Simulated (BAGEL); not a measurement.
# One shape, several levels: SiH2Se2 (SMILES [SiH2]1[Se][Se]1)

We compute a comparison of 4 runs (HF/STO-3G, HF/3-21G, HF/6-31G*, HF/def2-SVP) of SiH2Se2. 

The calculation is run with BAGEL 1.2.2.

## 1. Starting point

SiH2Se2 has 5 atoms, charge 0, and is taken as a singlet. As SMILES, `[SiH2]1[Se][Se]1`. One bond was lengthened or shortened from a relaxed shape.

Bond lengths: Si1–Se2 2.240 Å, Si1–Se3 2.240 Å, Se2–Se3 2.424 Å, Si1–H4 1.700 Å, Si1–H5 1.478 Å. Angles: Si1–Se2–Se3 57.2°, Se2–Si1–Se3 65.5°, Si1–Se3–Se2 57.3°, Se2–Si1–H4 117.6°, Se2–Si1–H5 117.6°, Se3–Si1–H4 117.6°, Se3–Si1–H5 117.7°, H4–Si1–H5 113.0°.

## 2. The energy at HF/STO-3G (density fitting with qzvpp-jkfit) (run 1)

hf.json

```json
{ "bagel": [

{
  "title": "molecule",
  "basis": "sto-3g",
  "df_basis": "qzvpp-jkfit",
  "angstrom": true,
  "geometry": [
    { "atom": "Si", "xyz": [   -0.073190,    0.271413,   -0.204347 ] },
    { "atom": "Se", "xyz": [    0.979110,   -0.100287,    1.737953 ] },
    { "atom": "Se", "xyz": [    1.481610,   -1.339187,   -0.283547 ] },
    { "atom": "H", "xyz": [   -1.702600,   -0.198700,   -0.321300 ] },
    { "atom": "H", "xyz": [    0.215010,    1.538313,   -0.909147 ] }
  ]
},
{ "title": "hf" },
{ "title": "print", "file": "orbitals.molden", "orbitals": true }

]}
```

On the command line:

```bash
BAGEL_NUM_THREADS=1 BAGEL hf.json > hf.out
```

What it wrote:

```text
* using 1 threads per process

  ===============================================================
  ===============================================================

  *** Geometry ***

  { "atom" : "Si", "xyz" : [     -0.138309,      0.512896,     -0.386160 ] },
  { "atom" : "Se", "xyz" : [      1.850250,     -0.189515,      3.284255 ] },
  { "atom" : "Se", "xyz" : [      2.799837,     -2.530697,     -0.535826 ] },
  { "atom" : "H", "xyz" : [     -3.217448,     -0.375489,     -0.607169 ] },
  { "atom" : "H", "xyz" : [      0.406310,      2.906990,     -1.718039 ] },

  Number of auxiliary basis functions:      696

  Since a DF basis is specified, we compute 2- and 3-index integrals:
    o Being stored without compression. Storage requirement is 0.012 GB

  Number of basis functions:       47
  Number of electrons      :       84

    * METHOD: MOLECULE                             0.43

  *** RHF ***

  === Nuclear Repulsion ===
   508.7325803138

      * DIIS with orbital gradients will be used.

  === RHF iteration (sto-3g) ===
      0      -5033.82382099          0.00762732           0.10
      1      -5033.88787915          0.00216892           0.10
      2      -5033.89247451          0.00037730           0.10
      3      -5033.89276635          0.00008321           0.10
      4      -5033.89278739          0.00002712           0.10
      5      -5033.89278981          0.00000202           0.10
      6      -5033.89278982          0.00000028           0.10
      7      -5033.89278982          0.00000005           0.10
      8      -5033.89278982          0.00000001           0.10
      9      -5033.89278982          0.00000000           0.10
    * SCF iteration converged.

    * Permanent dipole moment:
           (    0.879332,    -0.705504,     0.651004) a.u.

    * METHOD: HF                                   1.20

    * METHOD: PRINT                                0.01

  ===============================================================
```

Wall time 1.8 s (1 thread of Arm Neoverse V1, shared host); peak memory 0.12 GiB.

## 3. The energy at HF/3-21G (density fitting with qzvpp-jkfit) (run 2)

hf.json

```json
{ "bagel": [

{
  "title": "molecule",
  "basis": "3-21g",
  "df_basis": "qzvpp-jkfit",
  "angstrom": true,
  "geometry": [
    { "atom": "Si", "xyz": [      -0.073190,       0.271413,      -0.204347 ] },
    { "atom": "Se", "xyz": [       0.979110,      -0.100287,       1.737953 ] },
    { "atom": "Se", "xyz": [       1.481610,      -1.339187,      -0.283547 ] },
    { "atom": "H", "xyz": [      -1.702600,      -0.198700,      -0.321300 ] },
    { "atom": "H", "xyz": [       0.215010,       1.538313,      -0.909147 ] }
  ]
},

{ "title": "hf" },

{ "title": "print", "file": "orbitals.molden", "orbitals": true }

]}
```

On the command line:

```bash
BAGEL_NUM_THREADS=1 BAGEL hf.json > hf.out
```

What it wrote:

```text
* using 1 threads per process

  ===============================================================
  ===============================================================

  *** Geometry ***

  { "atom" : "Si", "xyz" : [     -0.138309,      0.512896,     -0.386160 ] },
  { "atom" : "Se", "xyz" : [      1.850250,     -0.189515,      3.284255 ] },
  { "atom" : "Se", "xyz" : [      2.799837,     -2.530697,     -0.535826 ] },
  { "atom" : "H", "xyz" : [     -3.217448,     -0.375489,     -0.607169 ] },
  { "atom" : "H", "xyz" : [      0.406310,      2.906990,     -1.718039 ] },

  Number of auxiliary basis functions:      696

  Since a DF basis is specified, we compute 2- and 3-index integrals:
    o Being stored without compression. Storage requirement is 0.021 GB

  Number of basis functions:       61
  Number of electrons      :       84

    * METHOD: MOLECULE                             0.43

  *** RHF ***

  === Nuclear Repulsion ===
   508.7325803138

      * DIIS with orbital gradients will be used.

  === RHF iteration (3-21g) ===
      0      -5065.44687893          0.00599120           0.14
      1      -5065.48031621          0.00212540           0.13
      2      -5065.48347364          0.00045319           0.13
      3      -5065.48374513          0.00011753           0.13
      4      -5065.48377127          0.00004859           0.13
      5      -5065.48377733          0.00001361           0.13
      6      -5065.48377775          0.00000257           0.13
      7      -5065.48377776          0.00000049           0.13
      8      -5065.48377776          0.00000015           0.12
      9      -5065.48377776          0.00000004           0.13
     10      -5065.48377776          0.00000001           0.13
     11      -5065.48377776          0.00000000           0.13
    * SCF iteration converged.

    * Permanent dipole moment:
           (    0.639975,    -0.600601,     0.527224) a.u.

    * METHOD: HF                                   1.79

    * METHOD: PRINT                                0.01

  ===============================================================
```

It took 2.4 s on 1 thread of Arm Neoverse V1, shared host; peak memory 0.14 GiB.

## 4. The energy at HF/6-31G(d) (density fitting with qzvpp-jkfit, spherical functions) (run 3)

calc.json

```json
{ "bagel" : [

{
  "title" : "molecule",
  "basis" : "6-31gs.json",
  "df_basis" : "qzvpp-jkfit",
  "angstrom" : true,
  "geometry" : [
    { "atom" : "Si", "xyz" : [      -0.073190,       0.271413,      -0.204347 ] },
    { "atom" : "Se", "xyz" : [       0.979110,      -0.100287,       1.737953 ] },
    { "atom" : "Se", "xyz" : [       1.481610,      -1.339187,      -0.283547 ] },
    { "atom" : "H", "xyz" : [      -1.702600,      -0.198700,      -0.321300 ] },
    { "atom" : "H", "xyz" : [       0.215010,       1.538313,      -0.909147 ] }
  ]
},

{ "title" : "hf" },

{ "title" : "print", "file" : "orbitals.molden", "orbitals" : true }

]}
```

The basis set 6-31G* is read from a file made from the Basis Set Exchange's data (not shown).

On the command line:

```bash
BAGEL_NUM_THREADS=1 BAGEL calc.json > calc.out
```

What it wrote:

```text
* using 1 threads per process

  ===============================================================
  ===============================================================

  *** Geometry ***

  { "atom" : "Si", "xyz" : [     -0.138309,      0.512896,     -0.386160 ] },
  { "atom" : "Se", "xyz" : [      1.850250,     -0.189515,      3.284255 ] },
  { "atom" : "Se", "xyz" : [      2.799837,     -2.530697,     -0.535826 ] },
  { "atom" : "H", "xyz" : [     -3.217448,     -0.375489,     -0.607169 ] },
  { "atom" : "H", "xyz" : [      0.406310,      2.906990,     -1.718039 ] },

  Number of auxiliary basis functions:      696

  Since a DF basis is specified, we compute 2- and 3-index integrals:
    o Being stored without compression. Storage requirement is 0.041 GB

  Number of basis functions:       86
  Number of electrons      :       84

    * METHOD: MOLECULE                             0.61

  *** RHF ***

  === Nuclear Repulsion ===
   508.7325803138

      * DIIS with orbital gradients will be used.

  === RHF iteration (6-31gs.json) ===
      0      -5089.09589454          0.00940927           0.21
      1      -5089.15803013          0.00519765           0.20
      2      -5089.17448849          0.00084494           0.20
      3      -5089.17550850          0.00018409           0.20
      4      -5089.17558884          0.00007348           0.20
      5      -5089.17560618          0.00002654           0.20
      6      -5089.17560896          0.00000797           0.20
      7      -5089.17560913          0.00000297           0.20
      8      -5089.17560915          0.00000076           0.20
      9      -5089.17560915          0.00000022           0.20
     10      -5089.17560915          0.00000008           0.19
     11      -5089.17560915          0.00000005           0.19
     12      -5089.17560915          0.00000003           0.19
     13      -5089.17560915          0.00000001           0.19
     14      -5089.17560915          0.00000000           0.20
    * SCF iteration converged.

    * Permanent dipole moment:
           (    0.545696,    -0.551565,     0.473757) a.u.

    * METHOD: HF                                   3.32

    * METHOD: PRINT                                0.02

  ===============================================================
```

Run time: 4.2 s. Hardware: 1 thread of Arm Neoverse V1, shared host; peak memory 0.19 GiB.

## 5. A single-point energy at HF/def2-SVP (density fitting with qzvpp-jkfit) (run 4)

job.json

```json
{ "bagel": [

{
  "title": "molecule",
  "basis": "svp",
  "df_basis": "qzvpp-jkfit",
  "angstrom": true,
  "geometry": [
    { "atom": "Si", "xyz": [   -0.073190,    0.271413,   -0.204347 ] },
    { "atom": "Se", "xyz": [    0.979110,   -0.100287,    1.737953 ] },
    { "atom": "Se", "xyz": [    1.481610,   -1.339187,   -0.283547 ] },
    { "atom": "H", "xyz": [   -1.702600,   -0.198700,   -0.321300 ] },
    { "atom": "H", "xyz": [    0.215010,    1.538313,   -0.909147 ] }
  ]
},
{
  "title": "hf"
},
{
  "title": "print",
  "file": "orbitals.molden",
  "orbitals": true
}

]}
```

On the command line:

```bash
BAGEL_NUM_THREADS=1 BAGEL job.json > job.out
```

What it wrote:

```text
* using 1 threads per process

  ===============================================================
  ===============================================================

  *** Geometry ***

  { "atom" : "Si", "xyz" : [     -0.138309,      0.512896,     -0.386160 ] },
  { "atom" : "Se", "xyz" : [      1.850250,     -0.189515,      3.284255 ] },
  { "atom" : "Se", "xyz" : [      2.799837,     -2.530697,     -0.535826 ] },
  { "atom" : "H", "xyz" : [     -3.217448,     -0.375489,     -0.607169 ] },
  { "atom" : "H", "xyz" : [      0.406310,      2.906990,     -1.718039 ] },

  Number of auxiliary basis functions:      696

  Since a DF basis is specified, we compute 2- and 3-index integrals:
    o Being stored without compression. Storage requirement is 0.047 GB

  Number of basis functions:       92
  Number of electrons      :       84

    * METHOD: MOLECULE                             0.52

  *** RHF ***

  === Nuclear Repulsion ===
   508.7325803138

      * DIIS with orbital gradients will be used.

  === RHF iteration (svp) ===
      0      -5089.07635702          0.00652316           0.22
      1      -5089.11046044          0.00282763           0.21
      2      -5089.11743727          0.00082304           0.21
      3      -5089.11822853          0.00015843           0.21
      4      -5089.11827037          0.00006634           0.21
      5      -5089.11828376          0.00002981           0.21
      6      -5089.11828691          0.00000724           0.21
      7      -5089.11828704          0.00000199           0.21
      8      -5089.11828705          0.00000068           0.21
      9      -5089.11828705          0.00000019           0.21
     10      -5089.11828705          0.00000010           0.21
     11      -5089.11828705          0.00000005           0.21
     12      -5089.11828705          0.00000003           0.21
     13      -5089.11828705          0.00000001           0.21
    * SCF iteration converged.

    * Permanent dipole moment:
           (    0.504594,    -0.500488,     0.432229) a.u.

    * METHOD: HF                                   3.28

    * METHOD: PRINT                                0.02

  ===============================================================
```

It took 4.2 s on 1 thread of Arm Neoverse V1, shared host; peak memory 0.21 GiB.

## 6. All runs side by side

```
run                                                              level   energy (Eh)  dipole moment (D)  HOMO energy (eV)  LUMO energy (eV)  wall time
  1                       HF/STO-3G (density fitting with qzvpp-jkfit)  -5033.892790               3.31             -6.20              5.23      1.8 s
  2                        HF/3-21G (density fitting with qzvpp-jkfit)  -5065.483778               2.60             -8.87              0.96      2.4 s
  3  HF/6-31G* (density fitting with qzvpp-jkfit, spherical functions)  -5089.175609               2.31             -8.69              0.95      4.2 s
  4                     HF/def2-SVP (density fitting with qzvpp-jkfit)  -5089.118287               2.11             -8.68              1.27      4.2 s
```

## 7. What came out

```
            quantity           value
 run 4: total energy  -5089.11829 Eh
run 4: dipole moment          2.11 D
  run 4: HOMO energy        -8.68 eV
  run 4: LUMO energy         1.27 eV
run 4: HOMO–LUMO gap         9.94 eV
```

What this shows: The dipole moment runs from 2.11 D (HF/def2-SVP) to 3.31 D (HF/STO-3G). The HOMO–LUMO gap runs from 9.65 eV (HF/6-31G*) to 11.43 eV (HF/STO-3G). In run 1 the basis is minimal, so dipoles, gaps and forces are rough. All runs together took 13 s, the longest 4.2 s.
